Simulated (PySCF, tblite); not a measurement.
# C₂H₅N: metal-cation adducts, part 2 of 3

tblite 0.8.0 and PySCF 2.14.0. Atoms count from 0.

## Step 10: Harmonic vibrations (C2H5CuN+): PBE0-D3(BJ)/def2-SVP

The job: settings as JSON, then the geometry in Å.

```
{"job": {"xc": "PBE0", "basis": "def2-SVP", "d3": "d3bj", "grid": 2, "kind": "hessian"}, "charge": 1, "multiplicity": 1}
C      0.836475     0.054980    -0.164674
C     -0.521431    -0.440511     0.095671
N     -0.331054     0.890495    -0.520086
H      1.440283     0.412010     0.673765
H      1.407890    -0.341632    -1.007136
H     -0.954435    -1.204180    -0.554652
H     -0.898541    -0.441499     1.121762
H     -0.473813     1.637406     0.161026
Cu    -0.846766     1.370072    -2.307662
```

The log of the run:

```text
coarse grid: 35280 points
cycle   1  E = -1773.2471969860  dE =  4.657e-01  |g| = 1.298e+00  |ddm| = 3.011e+00
cycle   2  E = -1772.9424929986  dE =  3.047e-01  |g| = 1.808e+00  |ddm| = 1.919e+00
cycle   3  E = -1773.4943257345  dE = -5.518e-01  |g| = 4.347e-02  |ddm| = 1.088e+00
cycle   4  E = -1773.4947844990  dE = -4.588e-04  |g| = 3.903e-02  |ddm| = 1.005e-01
cycle   5  E = -1773.4950875705  dE = -3.031e-04  |g| = 1.930e-02  |ddm| = 4.712e-02
cycle   6  E = -1773.4951621549  dE = -7.458e-05  |g| = 7.441e-03  |ddm| = 1.720e-02
cycle   7  E = -1773.4951722248  dE = -1.007e-05  |g| = 3.517e-03  |ddm| = 9.156e-03
cycle   8  E = -1773.4951745586  dE = -2.334e-06  |g| = 1.214e-03  |ddm| = 3.903e-03
final grid: 73312 points
cycle   9  E = -1773.4951367704  dE =  4.251e-07  |g| = 2.217e-03  |ddm| = 2.295e-03
cycle  10  E = -1773.4951346663  dE =  2.104e-06  |g| = 4.535e-03  |ddm| = 4.073e-03
cycle  11  E = -1773.4951374761  dE = -2.810e-06  |g| = 9.327e-05  |ddm| = 2.586e-03
cycle  12  E = -1773.4951374781  dE = -2.020e-09  |g| = 4.661e-05  |ddm| = 9.367e-05
cycle  13  E = -1773.4951374788  dE = -6.680e-10  |g| = 1.305e-05  |ddm| = 1.050e-04
cycle  14  E = -1773.4951374788  dE = -3.774e-11  |g| = 4.522e-06  |ddm| = 2.160e-05
converged SCF energy = -1773.4951374788

mode    cm-1
  1     191.2
  2     204.2
  3     425.2
  4     796.0
  5     879.9
  6     917.6
  7     949.3
  8    1089.5
  9    1134.3
 10    1148.6
 11    1156.9
 12    1221.9
 13    1293.4
 14    1328.4
 15    1462.5
 16    1512.1
 17    3167.6
 18    3172.8
 19    3274.4
 20    3281.5
 21    3554.0
ZPE 192.368  H(298)-E 206.965  G(298)-E 117.785 kJ/mol  S 299.11 J/(mol K)
```

Wall time 2.7 min (1 thread of Arm Neoverse N1, shared host); peak memory 1.5 GiB.

Zero-point energy 192.37 kJ/mol (xTB gave 185.12).

## Step 11: Single point (C₂H₅CuN+): wB97X-D3(BJ)/def2-TZVP

Geometry: PBE0-D3(BJ)/def2-SVP.

Settings changed since step 10:

```diff
@@ -1,2 +1,2 @@
-{"job": {"xc": "PBE0", "basis": "def2-SVP", "d3": "d3bj", "grid": 2, "kind": "hessian"}, "charge": 1, "multiplicity": 1}
+{"job": {"kind": "sp", "xc": "wB97X", "basis": "def2-TZVP", "d3": "d3bj", "grid": 2}, "charge": 1, "multiplicity": 1}
 C      0.836475     0.054980    -0.164674
```

The log of the run:

```text
coarse grid: 35280 points
cycle   1  E = -1773.9063268409  dE =  7.558e-01  |g| = 2.201e+00  |ddm| = 2.204e+00
cycle   2  E = -1773.2177260274  dE =  6.886e-01  |g| = 3.905e+00  |ddm| = 1.619e+00
cycle   3  E = -1774.2971833181  dE = -1.079e+00  |g| = 2.861e-01  |ddm| = 8.870e-01
cycle   4  E = -1774.3051646197  dE = -7.981e-03  |g| = 3.381e-02  |ddm| = 1.328e-01
cycle   5  E = -1774.3054658125  dE = -3.012e-04  |g| = 2.028e-02  |ddm| = 3.987e-02
cycle   6  E = -1774.3055956467  dE = -1.298e-04  |g| = 6.032e-03  |ddm| = 1.930e-02
cycle   7  E = -1774.3056261285  dE = -3.048e-05  |g| = 4.682e-03  |ddm| = 1.194e-02
cycle   8  E = -1774.3056418583  dE = -1.573e-05  |g| = 1.808e-03  |ddm| = 1.105e-02
cycle   9  E = -1774.3056460800  dE = -4.222e-06  |g| = 3.071e-04  |ddm| = 9.037e-03
final grid: 73312 points
cycle  10  E = -1774.3056234559  dE = -1.399e-07  |g| = 2.686e-04  |ddm| = 1.418e-03
cycle  11  E = -1774.3056234941  dE = -3.815e-08  |g| = 3.659e-04  |ddm| = 5.629e-04
cycle  12  E = -1774.3056235114  dE = -1.730e-08  |g| = 1.401e-04  |ddm| = 1.785e-04
cycle  13  E = -1774.3056235337  dE = -2.232e-08  |g| = 3.105e-05  |ddm| = 6.039e-04
cycle  14  E = -1774.3056235352  dE = -1.491e-09  |g| = 1.838e-05  |ddm| = 1.311e-04
converged SCF energy = -1774.3056235352
```

It took 18 s on 1 thread of Arm Neoverse N1, shared host; peak memory 0.64 GiB.

## Step 12: Single point (Cu+): wB97X-D3(BJ)/def2-TZVP

Geometry: atom.

The job: settings as JSON, then the geometry in Å.

```
{"job": {"kind": "sp", "xc": "wB97X", "basis": "def2-TZVP", "d3": "d3bj", "grid": 2}, "charge": 1, "multiplicity": 1}
Cu     0.000000     0.000000     0.000000
```

The log of the run:

```text
coarse grid: 7440 points
cycle   1  E = -1639.9032568206  dE =  1.015e-01  |g| = 1.819e+00  |ddm| = 9.664e-01
cycle   2  E = -1639.4775988481  dE =  4.257e-01  |g| = 3.160e+00  |ddm| = 1.079e+00
cycle   3  E = -1640.1632989442  dE = -6.857e-01  |g| = 2.166e-01  |ddm| = 6.568e-01
cycle   4  E = -1640.1670480785  dE = -3.749e-03  |g| = 5.744e-03  |ddm| = 5.997e-02
cycle   5  E = -1640.1670633898  dE = -1.531e-05  |g| = 6.070e-04  |ddm| = 9.157e-03
cycle   6  E = -1640.1670636571  dE = -2.673e-07  |g| = 1.806e-04  |ddm| = 1.309e-03
final grid: 13040 points
cycle   7  E = -1640.1670601498  dE =  4.097e-09  |g| = 3.024e-04  |ddm| = 1.062e-04
cycle   8  E = -1640.1670601338  dE =  1.606e-08  |g| = 5.722e-04  |ddm| = 1.862e-04
cycle   9  E = -1640.1670601561  dE = -2.234e-08  |g| = 1.163e-06  |ddm| = 1.217e-04
cycle  10  E = -1640.1670601561  dE = -2.274e-12  |g| = 7.456e-08  |ddm| = 2.057e-06
converged SCF energy = -1640.1670601561
```


## Step 13: Optimising the geometry with GFN2-xTB

This step treats C₂H₅NNa+, `C1CN1.[Na+]`.

The job: settings as JSON, then the geometry in Å.

```
{"job": {"kind": "relax", "xc": "GFN2-xTB", "basis": "xTB"}, "charge": 1, "multiplicity": 1}
C      0.797800    -0.075700     0.001700
C     -0.665100    -0.414400    -0.034800
N     -0.176800     0.824500    -0.575100
H      1.230800     0.196900     0.953200
H      1.469800    -0.543900    -0.689600
H     -1.042000    -1.158000    -0.742500
H     -1.194600    -0.409400     0.931100
H     -0.381800     1.615500     0.057500
Na    -0.410600     2.090900    -2.710300
```

The log of the run:

```text
step      E/eV     max force
  0    -260.19798    1.345
  1    -260.23382    0.370
  2    -260.24100    0.204
  3    -260.24495    0.182
  4    -260.24790    0.180
  5    -260.25270    0.200
  6    -260.25810    0.263
  7    -260.26422    0.238
  8    -260.26880    0.208
  9    -260.27277    0.180
 10    -260.27668    0.188
 11    -260.28072    0.213
 12    -260.28466    0.203
 13    -260.28801    0.195
 14    -260.29102    0.170
 15    -260.29404    0.173
 16    -260.29642    0.138
 17    -260.29815    0.126
 18    -260.29988    0.142
 19    -260.30185    0.160
 20    -260.30394    0.149
 21    -260.30586    0.118
 22    -260.30746    0.118
 23    -260.30890    0.127
 24    -260.31015    0.101
 25    -260.31090    0.073
 26    -260.31141    0.064
 27    -260.31188    0.061
 28    -260.31239    0.086
 29    -260.31297    0.082
 30    -260.31333    0.046
 31    -260.31346    0.028
 32    -260.31351    0.022
 33    -260.31354    0.013
 34    -260.31356    0.008
```

The steps of the relaxation: (not every step is listed)

| step | energy from step 0 (eV) | largest force (eV/Å) |
| --- | --- | --- |
| 0 | 0.0000 | 1.3450 |
| 1 | -0.0358 | 0.3696 |
| 2 | -0.0430 | 0.2044 |
| 3 | -0.0470 | 0.1816 |
| 4 | -0.0499 | 0.1801 |
| 5 | -0.0547 | 0.1999 |
| 6 | -0.0601 | 0.2634 |
| 7 | -0.0662 | 0.2379 |
| 8 | -0.0708 | 0.2078 |
| 10 | -0.0787 | 0.1882 |
| 12 | -0.0867 | 0.2032 |
| 14 | -0.0930 | 0.1704 |
| 16 | -0.0984 | 0.1385 |
| 18 | -0.1019 | 0.1416 |
| 20 | -0.1060 | 0.1493 |
| 22 | -0.1095 | 0.1176 |
| 24 | -0.1122 | 0.1012 |
| 26 | -0.1134 | 0.0640 |
| 28 | -0.1144 | 0.0864 |
| 29 | -0.1150 | 0.0819 |
| 30 | -0.1154 | 0.0456 |
| 31 | -0.1155 | 0.0282 |
| 32 | -0.1155 | 0.0220 |
| 33 | -0.1156 | 0.0130 |
| 34 | -0.1156 | 0.0078 |

Close pairs (by a distance rule), those that changed most:

| bond | before (Å) | after (Å) | change (Å) |
| --- | --- | --- | --- |
| N2–Na8 | 2.493 | 2.253 | -0.241 |
| C0–C1 | 1.502 | 1.471 | -0.031 |
| C1–N2 | 1.437 | 1.460 | +0.023 |
| C1–H6 | 1.102 | 1.083 | -0.019 |
| N2–H7 | 1.033 | 1.018 | -0.016 |
| C0–N2 | 1.447 | 1.460 | +0.013 |
| C1–H5 | 1.094 | 1.082 | -0.012 |
| C0–H4 | 1.072 | 1.082 | +0.010 |

The next job starts from the end point, and lists it.

## Step 14: Harmonic vibrations with GFN2-xTB

The job: settings as JSON, then the geometry in Å.

```
{"job": {"kind": "ir", "xc": "GFN2-xTB", "basis": "xTB"}, "charge": 1, "multiplicity": 1}
C      0.769648    -0.018552    -0.039147
C     -0.660560    -0.361063    -0.067917
N     -0.214092     0.968169    -0.473848
H      1.247284     0.137340     0.919943
H      1.422041    -0.407516    -0.809662
H     -1.036746    -0.996657    -0.858620
H     -1.193897    -0.444889     0.870749
H     -0.388939     1.631838     0.277859
Na    -0.317230     1.617790    -2.628196
```

The log of the run:

```text
mode    cm-1     km/mol
  1      91.3     17.56
  2      93.8     19.37
  3     205.4     15.16
  4     791.8      7.04
  5     915.0     26.28
  6     958.1      0.12
  7     985.4     54.48
  8    1017.6     16.46
  9    1078.8      2.28
 10    1081.9      0.23
 11    1102.8      8.57
 12    1190.2     25.99
 13    1241.9     28.73
 14    1317.5     15.49
 15    1427.8      4.83
 16    1477.8      2.69
 17    3046.7      6.95
 18    3048.8      5.20
 19    3056.4      0.51
 20    3074.0     10.65
 21    3344.7      3.43
ZPE 182.716  H(298)-E 199.016  G(298)-E 108.085 kJ/mol  S 304.98 J/(mol K)
```

Which atoms move in the most intense modes:

| cm⁻¹ | km/mol | atoms |
| --- | --- | --- |
| 91 | 17.6 | N2 23 %, C0 21 %, C1 17 %, Na8 13 % |
| 94 | 19.4 | Na8 40 %, N2 17 %, C1 16 %, C0 12 % |
| 915 | 26.3 | H7 23 %, H4 19 %, H5 19 %, H3 16 % |
| 985 | 54.5 | N2 39 %, C0 17 %, C1 17 % |
| 1018 | 16.5 | H7 34 %, H6 16 %, H3 16 %, H5 13 % |
| 1190 | 26.0 | H7 50 %, C0 11 %, C1 11 % |
| 1242 | 28.7 | H7 52 %, N2 17 % |
| 1318 | 15.5 | C1 19 %, C0 19 %, N2 18 %, H3 12 % |

## Step 15: Geometry optimisation at PBE0-D3(BJ)/def2-SVP

This step treats C₂H₅NNa+, `C1CN1.[Na+]`.

Settings changed since step 14:

```diff
@@ -1,2 +1,2 @@
-{"job": {"kind": "ir", "xc": "GFN2-xTB", "basis": "xTB"}, "charge": 1, "multiplicity": 1}
+{"job": {"xc": "PBE0", "basis": "def2-SVP", "d3": "d3bj", "grid": 1, "kind": "geom"}, "charge": 1, "multiplicity": 1}
 C      0.769648    -0.018552    -0.039147
```

The log of the run:

```text
step   0  E = -295.64559057  max force = 0.007578
step   1  E = -295.64571120  max force = 0.007784
step   2  E = -295.64660811  max force = 0.002071
step   3  E = -295.64663286  max force = 0.000732
step   4  E = -295.64663721  max force = 0.000079
optimisation converged
```

It took 14 s on 1 thread of Arm Neoverse N1, shared host.

Relaxation path:

| step | energy from step 0 (eV) | largest force component (eV/Å) |
| --- | --- | --- |
| 0 | 0.0000 | 0.3897 |
| 1 | -0.0033 | 0.4003 |
| 2 | -0.0277 | 0.1065 |
| 3 | -0.0284 | 0.0376 |
| 4 | -0.0285 | 0.0041 |

Distances of close pairs at the start and the end, largest changes first:

| bond | before (Å) | after (Å) | change (Å) |
| --- | --- | --- | --- |
| N2–Na8 | 2.253 | 2.291 | +0.039 |
| C0–N2 | 1.460 | 1.474 | +0.014 |
| C1–N2 | 1.460 | 1.474 | +0.014 |
| C0–H4 | 1.082 | 1.094 | +0.012 |
| C1–H5 | 1.082 | 1.094 | +0.012 |
| C0–H3 | 1.083 | 1.093 | +0.011 |
| C1–H6 | 1.083 | 1.093 | +0.010 |
| N2–H7 | 1.018 | 1.021 | +0.003 |

The next job starts from the end point, and lists it.

| at the end point | value |
| --- | --- |
| point group (found at 0.08 Å tolerance) | Cs |
| rotational constants (GHz, main isotopes) | 17.429, 3.320, 3.118 |

## Step 16: Harmonic vibrations (C₂H₅NNa+): PBE0-D3(BJ)/def2-SVP

The job: settings as JSON, then the geometry in Å.

```
{"job": {"xc": "PBE0", "basis": "def2-SVP", "d3": "d3bj", "grid": 2, "kind": "hessian"}, "charge": 1, "multiplicity": 1}
C      0.775910    -0.056301    -0.041847
C     -0.655786    -0.385354    -0.062917
N     -0.202345     0.949226    -0.492565
H      1.260796     0.116277     0.922713
H      1.438032    -0.456050    -0.815492
H     -1.054585    -1.029094    -0.852404
H     -1.194528    -0.448024     0.886343
H     -0.367833     1.621508     0.257348
Na    -0.370213     1.813126    -2.608299
```

The log of the run:

```text
coarse grid: 7960 points
cycle   1  E = -295.6099738423  dE =  4.773e-01  |g| = 1.990e-01  |ddm| = 2.780e+00
cycle   2  E = -295.6131784180  dE = -3.205e-03  |g| = 1.774e-01  |ddm| = 3.987e-01
cycle   3  E = -295.6196932873  dE = -6.515e-03  |g| = 5.428e-02  |ddm| = 2.066e-01
cycle   4  E = -295.6203072020  dE = -6.139e-04  |g| = 1.107e-02  |ddm| = 4.852e-02
cycle   5  E = -295.6203326743  dE = -2.547e-05  |g| = 4.197e-03  |ddm| = 1.211e-02
cycle   6  E = -295.6203368288  dE = -4.155e-06  |g| = 3.085e-04  |ddm| = 3.542e-03
final grid: 71584 points
cycle   7  E = -295.6466205912  dE = -1.741e-05  |g| = 5.962e-03  |ddm| = 1.538e-02
cycle   8  E = -295.6466178908  dE =  2.700e-06  |g| = 6.909e-03  |ddm| = 1.153e-02
cycle   9  E = -295.6466295719  dE = -1.168e-05  |g| = 5.530e-04  |ddm| = 6.354e-03
cycle  10  E = -295.6466296333  dE = -6.138e-08  |g| = 1.690e-04  |ddm| = 5.465e-04
cycle  11  E = -295.6466296394  dE = -6.103e-09  |g| = 1.565e-05  |ddm| = 1.425e-04
cycle  12  E = -295.6466296395  dE = -5.900e-11  |g| = 3.067e-06  |ddm| = 2.348e-05
converged SCF energy = -295.6466296395

mode    cm-1
  1     125.9
  2     152.9
  3     311.2
  4     795.6
  5     895.3
  6     923.3
  7     940.4
  8    1060.0
  9    1131.3
 10    1139.8
 11    1154.2
 12    1243.2
 13    1301.5
 14    1315.5
 15    1469.1
 16    1519.3
 17    3153.3
 18    3159.7
 19    3256.2
 20    3264.4
 21    3549.0
ZPE 190.571  H(298)-E 205.999  G(298)-E 117.051 kJ/mol  S 298.34 J/(mol K)
```

Run time: 95 s. Hardware: 1 thread of Arm Neoverse N1, shared host; peak memory 1.3 GiB.

Zero-point energy 190.57 kJ/mol (xTB gave 182.72).

## Step 17: Single point (C₂H₅NNa+): wB97X-D3(BJ)/def2-TZVP

Geometry: PBE0-D3(BJ)/def2-SVP.

Settings changed since step 16:

```diff
@@ -1,2 +1,2 @@
-{"job": {"xc": "PBE0", "basis": "def2-SVP", "d3": "d3bj", "grid": 2, "kind": "hessian"}, "charge": 1, "multiplicity": 1}
+{"job": {"kind": "sp", "xc": "wB97X", "basis": "def2-TZVP", "d3": "d3bj", "grid": 2}, "charge": 1, "multiplicity": 1}
 C      0.775910    -0.056301    -0.041847
```

The log of the run:

```text
coarse grid: 7960 points
cycle   1  E = -296.1699525448  dE =  6.283e-01  |g| = 2.633e-01  |ddm| = 2.022e+00
cycle   2  E = -296.1846228623  dE = -1.467e-02  |g| = 1.475e-01  |ddm| = 3.124e-01
cycle   3  E = -296.1882913029  dE = -3.668e-03  |g| = 4.757e-02  |ddm| = 1.018e-01
cycle   4  E = -296.1887711164  dE = -4.798e-04  |g| = 1.398e-02  |ddm| = 3.525e-02
cycle   5  E = -296.1888151283  dE = -4.401e-05  |g| = 3.300e-03  |ddm| = 1.360e-02
cycle   6  E = -296.1888180382  dE = -2.910e-06  |g| = 7.172e-04  |ddm| = 3.728e-03
final grid: 71584 points
cycle   7  E = -296.1834916059  dE = -3.431e-05  |g| = 2.526e-03  |ddm| = 2.758e-02
cycle   8  E = -296.1834925541  dE = -9.482e-07  |g| = 1.490e-03  |ddm| = 2.886e-03
cycle   9  E = -296.1834929668  dE = -4.126e-07  |g| = 2.003e-04  |ddm| = 8.980e-04
cycle  10  E = -296.1834929831  dE = -1.639e-08  |g| = 7.164e-05  |ddm| = 2.668e-04
cycle  11  E = -296.1834929847  dE = -1.552e-09  |g| = 1.626e-05  |ddm| = 7.800e-05
converged SCF energy = -296.1834929847
```

It took 7.8 s on 1 thread of Arm Neoverse N1, shared host; peak memory 0.58 GiB.

(Continued in part 3 of 3.)
